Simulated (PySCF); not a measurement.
# BeO⁺ (quartet): basis, grid and Hamiltonian

The method stays; parts of the set-up, such as the basis or the Hamiltonian, are changed.

Computed with PySCF 2.14.0. Level: each script names its method and basis.

6 further runs of the same task are left out: 6 that didn't finish.

## 1. Starting geometry

BeO⁺ (quartet): 2 atoms, charge 1, spin multiplicity 4.

Bond lengths: Be1–O2 1.390 Å.

## 2. The base run

input.py reads:

```python
from pyscf import gto, scf

mol = gto.M(
    atom='Be 0 0 0; O 0 0 1.39',
    basis='minao',
    charge=1,
    spin=3,
    symmetry=True,
    verbose=3,
)
mf = scf.ROHF(mol)
mf.kernel()
mf.nuc_grad_method().kernel()
mf.dip_moment()
print('orbital energies (hartree):', mf.mo_energy[..., max(0, mol.nelec[1]-3):mol.nelec[0]+3].round(4))
```

The run is started by

```
> python input.py
```

What it wrote:

```text
converged SCF energy = -88.9428530818152
--------------- SymAdaptedROHF gradients ---------------
         x                y                z
0 Be     0.0000000000     0.0000000000     0.2518032153
1 O     0.0000000000     0.0000000000    -0.2518032153
----------------------------------------------

WARN: System has nonzero charge 1; the dipole moment is origin-dependent.
Location of origin: [0. 0. 0.]

Dipole moment(X, Y, Z, Debye):  0.00000,  0.00000,  0.71135
orbital energies (hartree): [-5.2046 -1.7273 -1.0335 -0.6892 -0.6892 -0.3989]
```

It took 0.9 s on 1 thread, shared host.

It gives: E(SCF) = -88.942853 Eh, gradient on the second atom -0.2518 Eh/bohr.

The bond length is a typed value, not an optimised one. The dipole of an ion depends on the origin. The quartet is typed in the script; nothing here shows that it is the ground state.

## 3. Density fitting def2-universal-jkfit

Variant 1 changes density fitting: none → def2-universal-jkfit.

input.py, as its differences from that of step 2:

```diff
@@ -11,2 +11,3 @@
 mf = scf.ROHF(mol)
+mf = mf.density_fit(auxbasis='def2-universal-jkfit')
 mf.kernel()
```

The run is started by

```
> python input.py
```

What it wrote:

```text
converged SCF energy = -88.9428269915283
--------------- DFSymAdaptedROHF gradients ---------------
         x                y                z
0 Be     0.0000000000     0.0000000000     0.2518831493
1 O     0.0000000000     0.0000000000    -0.2518831493
----------------------------------------------

WARN: System has nonzero charge 1; the dipole moment is origin-dependent.
Location of origin: [0. 0. 0.]

Dipole moment(X, Y, Z, Debye):  0.00000,  0.00000,  0.71136
orbital energies (hartree): [-5.2046 -1.7273 -1.0335 -0.6892 -0.6892 -0.3989]
```

It took 0.89 s on 1 thread, shared host.

This run: E(SCF) = -88.942827 Eh (+0.0007 eV from the base), gradient on the second atom -0.2519 Eh/bohr.

## 4. Cartesian functions on

Variant 2 changes Cartesian functions: off → on.

input.py, as its differences from that of step 2:

```diff
@@ -8,2 +8,3 @@
     symmetry=True,
+    cart=True,
     verbose=3,
```

The run is started by

```
> python input.py
```

What it wrote:

```text
WARN: This version does not support symmetry Coov for cartesian GTO basis. Its subgroup C2v is used

converged SCF energy = -88.9428530818152

WARN: This version does not support symmetry Coov for cartesian GTO basis. Its subgroup C2v is used

--------------- SymAdaptedROHF gradients ---------------
         x                y                z
0 Be     0.0000000000     0.0000000000     0.2518032153
1 O     0.0000000000     0.0000000000    -0.2518032153
----------------------------------------------

WARN: System has nonzero charge 1; the dipole moment is origin-dependent.
Location of origin: [0. 0. 0.]

Dipole moment(X, Y, Z, Debye):  0.00000,  0.00000,  0.71135
orbital energies (hartree): [-5.2046 -1.7273 -1.0335 -0.6892 -0.6892 -0.3989]
```

Run time: 0.86 s. Hardware: 1 thread, shared host.

Result: E(SCF) = -88.942853 Eh (no change), gradient on the second atom -0.2518 Eh/bohr.

## 5. Crenbl (core potential on)

Variant 3 changes basis set: minao → crenbl; core potential: off → on. The core potential changes with it: totals don't compare.

input.py, as its differences from that of step 2:

```diff
@@ -4,3 +4,4 @@
     atom='Be 0 0 0; O 0 0 1.39',
-    basis='minao',
+    basis='crenbl',
+    ecp={'Be': 'crenbl', 'O': 'crenbl'},
     charge=1,
```

The run is started by

```
> python input.py
```

What it wrote:

```text
converged SCF energy = -16.2779208071816
--------------- SymAdaptedROHF gradients ---------------
         x                y                z
0 Be     0.0000000000     0.0000000000     0.1599003998
1 O     0.0000000000     0.0000000000    -0.1599003998
----------------------------------------------

WARN: System has nonzero charge 1; the dipole moment is origin-dependent.
Location of origin: [0. 0. 0.]

Dipole moment(X, Y, Z, Debye):  0.00000,  0.00000,  3.26039
orbital energies (hartree): [-1.7508 -1.066  -0.7145 -0.7145 -0.3814 -0.1434 -0.1434 -0.083 ]
```

It took 0.99 s on 1 thread, shared host.

Result: E(SCF) = -16.277921 Eh, gradient on the second atom -0.1599 Eh/bohr.

## 6. All runs together

```tsv
run	E(SCF) (hartree)	from base (eV)	functions
base	-88.942853	0	7
density fitting def2-universal-jkfit	-88.942827	+0.0007	7
Cartesian functions on	-88.942853	0.0000	n/a
crenbl (core potential on)	-16.277921	not comparable	32
```

Wall time on 1 thread, shared host, start-up included: base 0.9 s; density fitting def2-universal-jkfit 0.89 s; Cartesian functions on 0.86 s; crenbl (core potential on) 0.99 s.

**Reading.** With Cartesian functions on the SCF ends at the base energy.
